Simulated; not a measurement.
# V2N: the cost of one run

Program: an electronic-structure code. Level of theory: DFT PBE, scalar-relativistic, plane waves, PAW. These are calculated values, not measurements.

## (1) The starting structure

It takes space group P-3m1 (No. 164, trigonal). The conventional cell has a = 2.882 Å, b = 2.882 Å, c = 4.422 Å, α = 90.00°, β = 90.00°, γ = 120.00°. V (site symmetry 3m) is surrounded by 3 N at 2.00 Å. Around N (site symmetry -3m) lie 6 V at 2.00 Å.

Structure file:

```xyz
3
Lattice="2.8818 0.0000 0.0000 -1.4409 2.4958 0.0000 0.0000 0.0000 4.4219" Properties=species:S:1:pos:R:3 pbc="T T T"
V     1.4409    0.8319    1.1023
V     0.0000    1.6638    3.3196
N     0.0000    0.0000    0.0000
```

The cell was relaxed beforehand at this level, from a generated guess; it needn't be the stable form of this composition. At a tolerance of 0.05 Å it has space group P-3m1 (No. 164); it has 10.60 Å³/atom, an uncorrected energy of -0.91 eV/atom over the elements.

## (2) Bands, states and charges

File input.yaml:

```yaml
crystal:
  lattice:
    - [2.8818479688, 0.0, 0.0]
    - [-1.4409239844, 2.4957535508, 0.0]
    - [0.0, 0.0, 4.4219169048]
  atoms:
    - { symbol: V, position: [0.6666666667, 0.3333333333, 0.2492918806] }
    - { symbol: V, position: [0.3333333333, 0.6666666667, 0.7507081194] }
    - { symbol: "N", position: [0.0, 0.0, 0.0] }
basis:
  ecutwfc: 420
kpoints:
  mp_grid: { grid: [18, 18, 10] }
  band_path:
    path:
      - [[0.0, 0.0, 0.0], [0.5, 0.0, 0.0], [0.33333333, 0.33333333, 0.0], [0.0, 0.0, 0.0], [0.0, 0.0, 0.5], [0.5, 0.0, 0.5], [0.33333333, 0.33333333, 0.5], [0.0, 0.0, 0.5]]
      - [[0.5, 0.0, 0.5], [0.5, 0.0, 0.0]]
      - [[0.33333333, 0.33333333, 0.5], [0.33333333, 0.33333333, 0.0]]
    npoints: 14
hamiltonian:
  xc: pbe
scf:
  occupations: { method: gaussian, width: 0.1 }
  n_extra_bands: 7
output:
  forces: true
  stress: true
  eigenvalues: true
  populations: true
  dos: { projected: true, de: 0.02, nscf_kmesh: { grid: [22, 22, 12] } }
  bader: true
  write_density: true
  write_potential: true
  elf: true
  volumetric_format: npy
```

The run is started by

```bash
$ dft run input.yaml --threads 1 --pin off --max-ram 2560MiB --backend cpu --events-out ev --progress --plain --runs-dir out
```

What time and memory should one allow on 1 thread of Intel Xeon at 2.70GHz, shared host?

About 45 s, with a peak of 0.55 GiB.
